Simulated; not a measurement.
# YC12: from a guess to a relaxed structure, part 2 of 3

Aim: relax a trial structure of YC12 and see where it ends.

DFT PBE, scalar-relativistic, plane waves, PAW. Earlier steps stand in the parts before.

**4. Coarse relaxation**

File input.yaml:

```yaml
crystal:
  lattice:
    - [5.85155111, 0.0, 0.0]
    - [-2.92577555, 5.06759191, 0.0]
    - [0.0, 0.0, 2.21632872]
  atoms:
    - { symbol: "Y", position: [0.0, 0.0, 0.5] }
    - { symbol: C, position: [0.85027304, 0.53882602, 0.78300202] }
    - { symbol: C, position: [0.68855298, 0.53882602, 0.21699798] }
    - { symbol: C, position: [0.31144702, 0.85027304, 0.21699798] }
    - { symbol: C, position: [0.68855298, 0.14972696, 0.78300202] }
    - { symbol: C, position: [0.14972696, 0.68855298, 0.78300202] }
    - { symbol: C, position: [0.53882602, 0.68855298, 0.21699798] }
    - { symbol: C, position: [0.46117398, 0.14972696, 0.21699798] }
    - { symbol: C, position: [0.31144702, 0.46117398, 0.78300202] }
    - { symbol: C, position: [0.14972696, 0.46117398, 0.21699798] }
    - { symbol: C, position: [0.53882602, 0.85027304, 0.78300202] }
    - { symbol: C, position: [0.85027304, 0.31144702, 0.21699798] }
    - { symbol: C, position: [0.46117398, 0.31144702, 0.78300202] }
basis:
  ecutwfc: 420
kpoints:
  mp_grid: { grid: [3, 3, 8] }
hamiltonian:
  xc: pbe
scf:
  occupations: { method: gaussian, width: 0.1 }
  lower_state_search: "off"
output:
  forces: true
  stress: true
  eigenvalues: true
relax:
  adjacent_minimum: "off"
  f_tol: 0.04
  max_steps: 70
  cell: { stress_tol: 0.4 }
```

Run with:

```sh
dft run input.yaml --threads 1 --pin off --max-ram 2560MiB --backend cpu --events-out ev --progress --plain --runs-dir out
```

The log of the run:

```text
Warning: RAYON_NUM_THREADS=1 ignored (pool sized by the plan → 1); use --threads N
Engine: dft, x86_64-unknown-linux-gnu
[... 4 set-up lines as earlier in the session ...]
  parameter kappa = 0.804
  parameter beta = 0.06672455060314922
  exchange = pbe_x(kappa = kappa, mu = beta*pi^2/3)
  correlation = pbe_c(beta = beta)
Crystal: 13 atoms, lattice volume = 65.721 Å³
Basis set: ecut = 420 eV, 1279 PW (Γ), exchange–correlation on 80×80×30 points (8 copies of the dense FFT grid, shifted against one another)
Bands: 43, of which v1, the nominal top of the filled ones, is band 30 counted from 1 (29 counted from 0)
[... 2 set-up lines as earlier in the session ...]
k-points: 18 of 72
Non-local potential: Y, projectors of the file, l = 0: 3, l = 1: 2, l = 2: 2, l = 3: 1
Non-local potential: C, projectors of the file, l = 0: 2, l = 1: 2, l = 2: 1
PAW form: soft (Blöchl's): semilocal exchange-correlation on the pseudo side does not see the compensation charge
PAW one-centre angular grid: Y, 590 points (default); XC on 64 Gauss nodes
PAW one-centre angular grid: C, 110 points (default); XC on 64 Gauss nodes
Initial density: superposition of atomic densities (neutral atoms: chi_scale 0, normalization atom), corrected by the library's trained network
Initial wavefunctions: pseudopotential atomic-orbital guess
Functional: x = pbe(κ = 0.804, μ = 0.2195149727645171), c = pbe(β = 0.06672455060314922)
SCF iter   1: F=—  HF=-6819.533663 eV  |F-HF|=—  |Δ(HF+E_count)|=         —  Δρ=3.90e-2  dr2=1.93e0  ethr=1.77e-3  ⟨swp⟩=6.1  Hψ=3497  notcnv=0  defer=25
preconditioner: auto → Kerker (q_TF=auto, 2.680 Å⁻¹)  [metal: Δε(μ)=0.106 eV  Ē_g=17.083 eV  σ=0.100 eV  W_gap=0.46  n_scr=18 (ndim 8)  ℏωp=34.6 eV  f_vac=0.000  D(μ)=1.86/eV (n_scr^D=12)]
SCF iter   2: F=—  HF=-6819.317096 eV  |F-HF|=—  |Δ(HF+E_count)|=   2.17e-1  Δρ=2.55e-2  dr2=1.04e0  ethr=1.77e-3  ⟨swp⟩=1.3  Hψ=929  notcnv=0  defer=39
preconditioner: auto → Resta (q_TF=auto, 2.680 Å⁻¹)  ε∞=5.1  [insulator: Δε(μ)=0.280 eV  Ē_g=17.062 eV  σ=0.100 eV  W_gap=0.65  n_scr=18 (ndim 8)  ℏωp=34.6 eV  f_vac=0.000  D(μ)=1.34/eV (n_scr^D=6)  ε∞_Penn≈5.1]
SCF iter   3: F=—  HF=-6819.078290 eV  |F-HF|=—  |Δ(HF+E_count)|=   2.39e-1  Δρ=5.99e-3  dr2=3.06e-2  ethr=1.77e-3  ⟨swp⟩=2.4  Hψ=1038  notcnv=0  defer=39
SCF iter   4: F=—  HF=-6819.073098 eV  |F-HF|=—  |Δ(HF+E_count)|=   5.19e-3  Δρ=7.91e-4  dr2=4.69e-4  ethr=5.18e-5  ⟨swp⟩=2.6  Hψ=1276  notcnv=0  defer=100
SCF iter   5: F=—  HF=-6819.073037 eV  |F-HF|=—  |Δ(HF+E_count)|=   6.09e-5  Δρ=1.95e-4  dr2=1.37e-5  ethr=7.95e-7  ⟨swp⟩=2.2  Hψ=1160  notcnv=0  defer=100
SCF iter   6: F=—  HF=-6819.072948 eV  |F-HF|=—  |Δ(HF+E_count)|=   8.86e-5  Δρ=2.98e-5  dr2=2.42e-7  ethr=2.32e-8  ⟨swp⟩=2.1  Hψ=1078  notcnv=0  defer=116
SCF iter   7: F=-6819.072948 eV  HF=-6819.072948 eV  |F-HF|=9.95e-10  |Δ(HF+E_count)|=   9.95e-8  Δρ=2.95e-6  dr2=3.10e-9  ethr=1.69e-10  ⟨swp⟩=11.3  Hψ=3929  notcnv=0
SCF 1 converged in 7 iterations: F = -6819.072948 eV  dr2 = 3.10e-9
relax step   1: F+E_penalty+E_count = -6819.07294827 eV  Δ(F+E_penalty+E_count) = +0.000e0 eV  max|allowed force component| = 6.448e0 eV/Å  Δτ_max = 0.0000 Å  P = +183.601 GPa  Ω = 65.721 Å³  (7 SCF iters, dr2 threshold 1.00e-7 eV, accepted)
Crystal: 13 atoms, lattice volume = 73.176 Å³
Basis set: ecut = 420 eV, 1405 PW (Γ), exchange–correlation on 80×80×30 points (8 copies of the dense FFT grid, shifted against one another)
Initial density: handed on by an earlier stage of this run
Initial wavefunctions: those handed on with the density
iter 1 solved again at ethr=1.02e-3 eV; its pass at ethr=3.10e-3 eV (dr2=6.02e-1 eV) is discarded
SCF iter   1: F=—  HF=-6828.795406 eV  |F-HF|=—  |Δ(HF+E_count)|=         —  Δρ=3.08e-2  dr2=6.03e-1  ethr=1.02e-3  ⟨swp⟩=1.7  Hψ=3846  notcnv=0
preconditioner: auto → Resta (q_TF=auto, 2.632 Å⁻¹)  ε∞=5.2  [insulator: Δε(μ)=0.158 eV  Ē_g=15.917 eV  σ=0.100 eV  W_gap=0.58  n_scr=18 (ndim 8)  ℏωp=32.8 eV  f_vac=0.000  D(μ)=1.39/eV (n_scr^D=6)  ε∞_Penn≈5.2]
SCF iter   2: F=—  HF=-6828.668627 eV  |F-HF|=—  |Δ(HF+E_count)|=   1.27e-1  Δρ=1.70e-2  dr2=1.64e-1  ethr=1.02e-3  ⟨swp⟩=2.2  Hψ=1011  notcnv=0
SCF iter   3: F=—  HF=-6828.621729 eV  |F-HF|=—  |Δ(HF+E_count)|=   4.69e-2  Δρ=2.02e-3  dr2=5.49e-3  ethr=2.78e-4  ⟨swp⟩=2.8  Hψ=1500  notcnv=0  defer=18
SCF iter   4: F=—  HF=-6828.621424 eV  |F-HF|=—  |Δ(HF+E_count)|=   3.06e-4  Δρ=8.23e-4  dr2=2.35e-4  ethr=9.31e-6  ⟨swp⟩=1.7  Hψ=902  notcnv=0  defer=18
SCF iter   5: F=—  HF=-6828.621445 eV  |F-HF|=—  |Δ(HF+E_count)|=   2.11e-5  Δρ=1.11e-4  dr2=5.80e-6  ethr=3.97e-7  ⟨swp⟩=2.7  Hψ=1341  notcnv=0  defer=18
SCF iter   6: F=-6828.621447 eV  HF=-6828.621447 eV  |F-HF|=1.02e-7  |Δ(HF+E_count)|=   2.08e-6  Δρ=1.85e-5  dr2=1.27e-7  ethr=2.20e-9  ⟨swp⟩=7.8  Hψ=3724  notcnv=0
SCF 2 converged in 6 iterations: F = -6828.621447 eV  dr2 = 1.27e-7
relax step   2: F+E_penalty+E_count = -6828.62144689 eV  Δ(F+E_penalty+E_count) = -9.548e0 eV  max|allowed force component| = 4.791e0 eV/Å  Δτ_max = 0.0395 Å  P = +93.322 GPa  Ω = 73.176 Å³  energy of the carried Pulay correction = -4.245e-2 eV  (6 SCF iters, dr2 threshold 1.30e-6 eV, accepted)
Crystal: 13 atoms, lattice volume = 81.321 Å³
Basis set: ecut = 420 eV, 1551 PW (Γ), exchange–correlation on 80×80×30 points (8 copies of the dense FFT grid, shifted against one another)
iter 1 solved again at ethr=1.09e-3 eV; its pass at ethr=3.10e-3 eV (dr2=6.42e-1 eV) is discarded
SCF iter   1: F=—  HF=-6837.541825 eV  |F-HF|=—  |Δ(HF+E_count)|=         —  Δρ=3.25e-2  dr2=6.44e-1  ethr=1.09e-3  ⟨swp⟩=2.6  Hψ=4155  notcnv=0
preconditioner: auto → Kerker (q_TF=auto, 2.586 Å⁻¹)  [metal: Δε(μ)=0.064 eV  Ē_g=15.170 eV  σ=0.100 eV  W_gap=0.34  n_scr=20 (ndim 8)  ℏωp=31.1 eV  f_vac=0.000  D(μ)=2.98/eV (n_scr^D=18)]
SCF iter   2: F=—  HF=-6837.440339 eV  |F-HF|=—  |Δ(HF+E_count)|=   1.01e-1  Δρ=1.90e-2  dr2=2.33e-1  ethr=1.09e-3  ⟨swp⟩=2.1  Hψ=985  notcnv=0  defer=6
SCF iter   3: F=—  HF=-6837.386564 eV  |F-HF|=—  |Δ(HF+E_count)|=   5.38e-2  Δρ=2.11e-3  dr2=2.25e-3  ethr=3.95e-4  ⟨swp⟩=2.3  Hψ=1514  notcnv=0  defer=25
SCF iter   4: F=—  HF=-6837.387474 eV  |F-HF|=—  |Δ(HF+E_count)|=   9.10e-4  Δρ=5.31e-4  dr2=2.45e-4  ethr=3.81e-6  ⟨swp⟩=2.6  Hψ=1289  notcnv=0  defer=25
SCF iter   5: F=—  HF=-6837.387834 eV  |F-HF|=—  |Δ(HF+E_count)|=   3.60e-4  Δρ=8.76e-5  dr2=4.73e-6  ethr=4.15e-7  ⟨swp⟩=2.2  Hψ=1189  notcnv=0  defer=29
SCF iter   6: F=-6837.387835 eV  HF=-6837.387836 eV  |F-HF|=4.07e-7  |Δ(HF+E_count)|=   1.32e-6  Δρ=1.97e-5  dr2=5.73e-7  ethr=2.20e-9  ⟨swp⟩=8.6  Hψ=3815  notcnv=0
SCF 3 converged in 6 iterations: F = -6837.387835 eV  dr2 = 5.73e-7
relax step   3: F+E_penalty+E_count = -6837.38783510 eV  Δ(F+E_penalty+E_count) = -8.766e0 eV  max|allowed force component| = 4.041e0 eV/Å  Δτ_max = 0.0946 Å  P = +31.249 GPa  Ω = 81.321 Å³  energy of the carried Pulay correction = -8.395e-2 eV  (6 SCF iters, dr2 threshold 1.30e-6 eV, accepted)
[... from here on, the SCF cycles and remarks between the steps are left out ...]
relax step   4: F+E_penalty+E_count = -6845.58226196 eV  Δ(F+E_penalty+E_count) = -8.194e0 eV  max|allowed force component| = 1.169e0 eV/Å  Δτ_max = 0.2000 Å  P = +24.608 GPa  Ω = 87.959 Å³  energy of the carried Pulay correction = -1.146e-1 eV  (6 SCF iters, dr2 threshold 1.30e-6 eV, accepted)
relax step   5: F+E_penalty+E_count = -6847.29102355 eV  Δ(F+E_penalty+E_count) = -1.709e0 eV  max|allowed force component| = 6.267e-1 eV/Å  Δτ_max = 0.1137 Å  P = +8.508 GPa  Ω = 98.420 Å³  energy of the carried Pulay correction = -1.579e-1 eV  (7 SCF iters, dr2 threshold 1.30e-6 eV, accepted)
relax step   6: F+E_penalty+E_count = -6847.46691387 eV  Δ(F+E_penalty+E_count) = -1.759e-1 eV  max|allowed force component| = 1.649e-1 eV/Å  Δτ_max = 0.0680 Å  P = -2.597 GPa  Ω = 107.040 Å³  energy of the carried Pulay correction = -1.898e-1 eV  (7 SCF iters, dr2 threshold 1.30e-6 eV, accepted)
relax step   7: F+E_penalty+E_count = -6847.51314124 eV  Δ(F+E_penalty+E_count) = -4.623e-2 eV  max|allowed force component| = 1.001e-1 eV/Å  Δτ_max = 0.0183 Å  P = -0.101 GPa  Ω = 104.533 Å³  energy of the carried Pulay correction = -1.808e-1 eV  (6 SCF iters, dr2 threshold 1.30e-6 eV, accepted)
relax step   8: F+E_penalty+E_count = -6847.51488487 eV  Δ(F+E_penalty+E_count) = -1.744e-3 eV  max|allowed force component| = 1.280e-2 eV/Å  Δτ_max = 0.0019 Å  P = -0.141 GPa  Ω = 104.470 Å³  energy of the carried Pulay correction = -1.806e-1 eV  (4 SCF iters, dr2 threshold 6.26e-7 eV, accepted)
relax step   9: F+E_penalty+E_count = -6848.66437720 eV  Δ(F+E_penalty+E_count) = -1.149e0 eV  max|allowed force component| = 8.025e-2 eV/Å  Δτ_max = 0.0000 Å  P = +8.801 GPa  Ω = 104.470 Å³  stress off target by 1.02e1 GPa  SCF on the basis re-selected at this cell (its energy is not comparable with the rows above)  (7 SCF iters)
relax step  10: F+E_penalty+E_count = -6849.00671439 eV  Δ(F+E_penalty+E_count) = -3.423e-1 eV  max|allowed force component| = 2.594e-2 eV/Å  Δτ_max = 0.0694 Å  P = +2.811 GPa  Ω = 114.050 Å³  energy of the carried Pulay correction = -4.972e-2 eV  (6 SCF iters, dr2 threshold 1.30e-6 eV, accepted)
relax step  11: F+E_penalty+E_count = -6849.05870620 eV  Δ(F+E_penalty+E_count) = -5.199e-2 eV  max|allowed force component| = 1.262e-2 eV/Å  Δτ_max = 0.0507 Å  P = +0.851 GPa  Ω = 121.151 Å³  energy of the carried Pulay correction = -1.050e-1 eV  (6 SCF iters, dr2 threshold 1.30e-6 eV, accepted)
relax step  12: F+E_penalty+E_count = -6849.03572849 eV  Δ(F+E_penalty+E_count) = +2.298e-2 eV  max|allowed force component| = 5.633e-2 eV/Å  Δτ_max = 0.0252 Å  P = -0.664 GPa  Ω = 125.163 Å³  energy of the carried Pulay correction = -1.370e-1 eV  (5 SCF iters, dr2 threshold 1.30e-6 eV, accepted)
relax step  13: F+E_penalty+E_count = -6849.04094311 eV  Δ(F+E_penalty+E_count) = -5.215e-3 eV  max|allowed force component| = 2.996e-2 eV/Å  Δτ_max = 0.0006 Å  P = +0.213 GPa  Ω = 124.649 Å³  energy of the carried Pulay correction = -1.330e-1 eV  (4 SCF iters, dr2 threshold 1.30e-6 eV, accepted)
relax step  14: F+E_penalty+E_count = -6849.22456456 eV  Δ(F+E_penalty+E_count) = -1.836e-1 eV  max|allowed force component| = 2.858e-2 eV/Å  Δτ_max = 0.0000 Å  P = +1.122 GPa  Ω = 124.649 Å³  stress off target by 1.73e0 GPa  SCF on the basis re-selected at this cell (its energy is not comparable with the rows above)  (5 SCF iters)
relax step  15: F+E_penalty+E_count = -6849.23339331 eV  Δ(F+E_penalty+E_count) = -8.829e-3 eV  max|allowed force component| = 1.420e-2 eV/Å  Δτ_max = 0.0404 Å  P = +0.346 GPa  Ω = 130.952 Å³  energy of the carried Pulay correction = -2.425e-2 eV  (6 SCF iters, dr2 threshold 1.30e-6 eV, accepted)
relax step  16: F+E_penalty+E_count = -6849.22173554 eV  Δ(F+E_penalty+E_count) = +1.166e-2 eV  max|allowed force component| = 1.886e-2 eV/Å  Δτ_max = 0.0244 Å  P = +0.252 GPa  Ω = 134.739 Å³  energy of the carried Pulay correction = -4.264e-2 eV  (6 SCF iters, dr2 threshold 6.81e-7 eV, accepted)
relax step  17: F+E_penalty+E_count = -6849.27016376 eV  Δ(F+E_penalty+E_count) = -4.843e-2 eV  max|allowed force component| = 1.640e-2 eV/Å  Δτ_max = 0.0000 Å  P = +0.355 GPa  Ω = 134.739 Å³  stress off target by 5.71e-1 GPa  SCF on the basis re-selected at this cell (its energy is not comparable with the rows above)  (5 SCF iters)
relax step  18: F+E_penalty+E_count = -6849.26355504 eV  Δ(F+E_penalty+E_count) = +6.609e-3 eV  max|allowed force component| = 5.542e-3 eV/Å  Δτ_max = 0.0214 Å  P = +0.053 GPa  Ω = 138.388 Å³  energy of the carried Pulay correction = -1.191e-2 eV  (5 SCF iters, dr2 threshold 8.15e-7 eV, accepted)
relax step  19: F+E_penalty+E_count = -6849.25601272 eV  Δ(F+E_penalty+E_count) = +7.542e-3 eV  max|allowed force component| = 6.704e-3 eV/Å  Δτ_max = 0.0138 Å  P = +0.064 GPa  Ω = 140.666 Å³  energy of the carried Pulay correction = -2.041e-2 eV  (7 SCF iters, accepted)
iter 1 solved again at ethr=1.46e-7 eV; its pass at ethr=3.10e-3 eV (dr2=8.61e-5 eV) is discarded
SCF iter   1: F=—  HF=-6849.278679 eV  |F-HF|=—  |Δ(HF+E_count)|=         —  Δρ=2.95e-4  dr2=2.03e-5  ethr=1.46e-7  ⟨swp⟩=4.0  Hψ=6870  notcnv=0
preconditioner: auto → LDOS  [metal: Δε(μ)=0.068 eV  Ē_g=14.814 eV  σ=0.100 eV  W_gap=0.36  n_scr=18 (ndim 8)  ℏωp=23.6 eV  f_vac=0.199  D(μ)=3.95/eV (n_scr^D=18)  β→1.0]
SCF iter   2: F=—  HF=-6849.278706 eV  |F-HF|=—  |Δ(HF+E_count)|=   2.77e-5  Δρ=3.00e-5  dr2=7.53e-7  ethr=3.43e-8  ⟨swp⟩=2.0  Hψ=1237  notcnv=0
SCF iter   3: F=—  HF=-6849.278709 eV  |F-HF|=—  |Δ(HF+E_count)|=   2.42e-6  Δρ=5.00e-6  dr2=2.45e-8  ethr=1.28e-9  ⟨swp⟩=2.0  Hψ=1237  notcnv=0
SCF iter   4: F=-6849.278709 eV  HF=-6849.278709 eV  |F-HF|=8.53e-10  |Δ(HF+E_count)|=   1.64e-9  Δρ=8.52e-7  dr2=1.86e-9  ethr=1.41e-11  ⟨swp⟩=12.5  Hψ=3735  notcnv=0
SCF 20 converged in 4 iterations: F = -6849.278709 eV  dr2 = 1.86e-9
relax step  20: F+E_penalty+E_count = -6849.27870869 eV  Δ(F+E_penalty+E_count) = -2.270e-2 eV  max|allowed force component| = 6.849e-3 eV/Å  Δτ_max = 0.0000 Å  P = +0.114 GPa  Ω = 140.666 Å³  stress off target by 2.00e-1 GPa  SCF on the basis re-selected at this cell (its energy is not comparable with the rows above)  (4 SCF iters)
basis re-selected at this cell: Δ(F+E_penalty+E_count) = -2.270e-2 eV, ΔP = +0.050 GPa vs the last step (what re-selecting the basis moved, of the pressure what is left beyond the Pulay correction that the steps carried, after the strain that the cell walked since its last selection, with what the two solves' SCF thresholds leave and, on support functions, any second-order correction that the steps lacked; it is no measure of the basis error at this ecutwfc). This SCF's stress stands 2.00e-1 GPa from its target on what of the cell is left free (relax.cell.stress_tol is 4.00e-1 GPa) and its largest allowed force component is 6.85e-3 eV/Å (relax.f_tol is 4.00e-2 eV/Å): within both
SCF converged after 4 iterations
Free energy (F): -6849.278709 eV
Harris-Foulkes:  -6849.278709 eV  (|F-HF|=8.53e-10)
Internal energy: -6849.258888 eV  (E = F + TS)
E sigma→0 (E₀):  -6849.268799 eV
Entropy (-TS):   -0.019820 eV (-1.525 meV/atom)
Fermi energy:    7.463696 eV
--- Per-component energies (eV) ---
  E_band       = -242.188771
  E_kinetic    = 1395.135085
  E_local      = -4569.293367  (includes V_loc(G=0)·N_el)
  E_nonlocal   = 370.105203
  E_hartree    = 1804.245293
  E_xc         = -750.385070
  E_vxc        = -914.498744  (∫ρ·V_xc dr)
  E_paw        = -4015.247633  (= ΣΔE_a)
  E_vpaw       = -132.130328  (= ΣTr[D̂ρ^β])
  E_aug_tail   = 0.000089  (compensation charges beyond the density's cutoff)
  E_ewald      = -1083.818489
  E_smearing   = -0.019820  (= −TS)
  E_closure    = -0.000000  (closes the sum)
  Σ components = -6849.278709   (vs F -6849.278709, Δ=0.00e0)
--- Forces (eV/Å), atoms counted from 1 ---
  atom   1  Y      0.00000000    -0.00000000    -0.00000000
  atom   2  C      0.00091606    -0.00531879    -0.00684859
  atom   3  C     -0.00091606    -0.00531879     0.00684859
  atom   4  C      0.00506424    -0.00186607     0.00684859
  atom   5  C     -0.00506424     0.00186607    -0.00684859
  atom   6  C      0.00414818    -0.00345272    -0.00684859
  atom   7  C     -0.00414818    -0.00345272     0.00684859
  atom   8  C      0.00506424     0.00186607     0.00684859
  atom   9  C      0.00091606     0.00531879    -0.00684859
  atom  10  C     -0.00091606     0.00531879     0.00684859
  atom  11  C     -0.00506424    -0.00186607    -0.00684859
  atom  12  C     -0.00414818     0.00345272     0.00684859
  atom  13  C      0.00414818     0.00345272    -0.00684859
  max |Σ_I F_I| component: 3.90e-18 eV/Å
--- Stress (GPa, compression-positive) ---
        0.199781      -0.000000      -0.000000
       -0.000000       0.199781      -0.000000
       -0.000000      -0.000000      -0.056590
  P = ⅓ Tr σ = 0.1143 GPa (1.143 kbar)
--- Band table (eV; the first three rows and the last of 18) ---
  k-point 0: bands = ["-35.2961", "-16.4981", "-16.4981", "-13.0014", "-12.4128", "-10.3564", "-10.3564", "-9.8916", "-9.8916", "-7.7747", "-5.0546", "-2.7149", "-2.7149", "-0.9728", "0.1805", "0.1805", "0.6835", "1.4989", "1.4989", "1.6890", "1.6890", "2.5978", "2.5978", "2.7929", "2.7929", "3.5449", "3.7460", "4.1154", "6.4197", "8.5517", "9.2270", "9.2270", "9.3330", "10.3503", "10.3503", "12.0163", "12.6087", "12.6087", "13.1594", "13.1594", "13.3933", "14.1950", "15.0439"]
  k-point 1: bands = ["-35.1693", "-16.3365", "-16.3365", "-13.9239", "-12.0757", "-10.1659", "-10.1659", "-9.6297", "-9.6297", "-7.5342", "-4.8492", "-2.5811", "-2.5811", "-0.6630", "-0.3611", "0.0664", "0.0664", "0.4457", "0.4457", "1.5702", "1.5702", "2.1359", "2.1359", "2.5242", "2.6975", "2.6975", "3.4407", "4.3921", "7.6574", "8.6273", "9.0837", "9.0837", "9.5382", "10.1654", "10.1654", "12.3353", "12.7318", "12.7318", "13.2865", "13.2865", "14.3254", "14.5294", "14.9274"]
  k-point 2: bands = ["-34.8459", "-15.9155", "-15.9155", "-15.7338", "-11.2396", "-9.6017", "-9.6017", "-8.8525", "-8.8525", "-6.8154", "-4.4959", "-2.9615", "-2.9615", "-2.3929", "-1.2597", "-1.2597", "-1.0642", "-1.0642", "0.1846", "0.3525", "0.9113", "0.9113", "2.5351", "2.7188", "2.7188", "3.0135", "3.0135", "5.2676", "7.5604", "7.9629", "7.9629", "9.3361", "9.3361", "9.8270", "11.6302", "11.7667", "11.7667", "13.2504", "13.5469", "13.5469", "14.0231", "15.2191", "15.2191"]
  k-point 17: bands = ["-35.1693", "-16.3373", "-16.3373", "-13.9236", "-12.0541", "-10.1915", "-10.1915", "-9.6224", "-9.6224", "-7.4963", "-4.9209", "-2.5932", "-2.5932", "-0.3840", "-0.3458", "0.0505", "0.0505", "0.4436", "0.4436", "1.5230", "1.5230", "2.2189", "2.2189", "2.4100", "2.4100", "2.5326", "3.5806", "4.8592", "7.5434", "8.0147", "8.9994", "8.9994", "9.1846", "10.4771", "10.4771", "12.0655", "12.0655", "13.6444", "13.6444", "14.1641", "14.7188", "14.9540", "14.9540"]
--- Relaxed structure (16 steps of the walk, 16 accepted, 4 SCFs on fresh bases) ---
  F+E_penalty+E_count = -6849.27870869 eV   max|allowed force component| = 6.849e-3 eV/Å   (the final SCF, on the basis selected at the relaxed cell)
  cell:  # Å, volume = 140.6664 Å³
    - [8.036414212714442, -3.9646119618572335e-9, 5.501845964077706e-17]
    - [-4.018207102923767, 6.959738865527331, 5.501845973480074e-17]
    - [2.083874686859444e-17, 3.609376834247238e-17, 2.5149842261380373]
  atoms:
    - { symbol: Y, position: [5.95301699883772e-19, 1.647401147021366e-18, 0.5] }
    - { symbol: C, position: [0.8865305724222761, 0.6775751514470012, 0.7477510340632894] }
    - { symbol: C, position: [0.7910445790247251, 0.6775751514470011, 0.2522489659367107] }
    - { symbol: C, position: [0.20895542097527464, 0.8865305724222761, 0.25224896593671076] }
    - { symbol: C, position: [0.7910445790247254, 0.11346942757772407, 0.7477510340632894] }
    - { symbol: C, position: [0.11346942757772394, 0.7910445790247255, 0.7477510340632894] }
    - { symbol: C, position: [0.6775751514470012, 0.7910445790247254, 0.2522489659367107] }
    - { symbol: C, position: [0.32242484855299863, 0.11346942757772403, 0.2522489659367107] }
    - { symbol: C, position: [0.20895542097527461, 0.3224248485529986, 0.7477510340632892] }
    - { symbol: C, position: [0.113469427577724, 0.32242484855299863, 0.2522489659367107] }
    - { symbol: C, position: [0.6775751514470012, 0.8865305724222757, 0.7477510340632894] }
    - { symbol: C, position: [0.886530572422276, 0.20895542097527464, 0.25224896593671076] }
    - { symbol: C, position: [0.3224248485529987, 0.20895542097527464, 0.7477510340632892] }
```

Run time: 5 min. Hardware: 1 thread of Intel Xeon at 2.50GHz (Skylake/Cascade Lake), shared host; peak memory 0.45 GiB.

Step by step:

| step | E - E(step 1) (eV/cell) | largest force component (eV/Å) | pressure (GPa) | volume (Å³) |
| --- | --- | --- | --- | --- |
| 1 | 0.0000 | 6.4477 | 183.60 | 65.72 |
| 2 | -9.5485 | 4.7910 | 93.32 | 73.18 |
| 3 | -18.3149 | 4.0413 | 31.25 | 81.32 |
| 4 | -26.5093 | 1.1686 | 24.61 | 87.96 |
| 5 | -28.2181 | 0.6267 | 8.51 | 98.42 |
| 6 | -28.3940 | 0.1649 | -2.60 | 107.04 |
| 7 | -28.4402 | 0.1001 | -0.10 | 104.53 |
| 8 | -28.4419 | 0.0128 | -0.14 | 104.47 |
| 9 | -29.5914 | 0.0803 | 8.80 | 104.47 |
| 10 | -29.9338 | 0.0259 | 2.81 | 114.05 |
| 11 | -29.9858 | 0.0126 | 0.85 | 121.15 |
| 12 | -29.9628 | 0.0563 | -0.66 | 125.16 |
| 13 | -29.9680 | 0.0300 | 0.21 | 124.65 |
| 14 | -30.1516 | 0.0286 | 1.12 | 124.65 |
| 15 | -30.1604 | 0.0142 | 0.35 | 130.95 |
| 16 | -30.1488 | 0.0189 | 0.25 | 134.74 |
| 17 | -30.1972 | 0.0164 | 0.35 | 134.74 |
| 18 | -30.1906 | 0.0055 | 0.05 | 138.39 |
| 19 | -30.1831 | 0.0067 | 0.06 | 140.67 |
| 20 | -30.2058 | 0.0068 | 0.11 | 140.67 |

Step 1 is the start. Steps 9, 14, 17, 20 each repeat the geometry before them on a plane-wave basis chosen anew, so the energy can jump there without any move. The walk judges its steps with a correction for the finite basis (Pulay term) that this column leaves out, so accepted steps can climb here and lower ones be refused.

|  | before | after | change |
| --- | --- | --- | --- |
| a (Å) | 5.852 | 8.036 | +37.3 % |
| b (Å) | 5.852 | 8.036 | +37.3 % |
| c (Å) | 2.216 | 2.515 | +13.5 % |
| volume (Å³/atom) | 5.06 | 10.82 | +114.0 % |
| shortest distance (Å) | 1.349 | 1.463 | +8.5 % |
| space group (0.01 Å) | P-31m | P-31m | same |

The end holds layers, chains or molecules that no bond joins, and this functional has no dispersion term, so the space between them comes out too large.

Forces and stress were held to the start's 12 operations: a distortion of lower symmetry was not tested.

(Continued in part 3 of 3.)
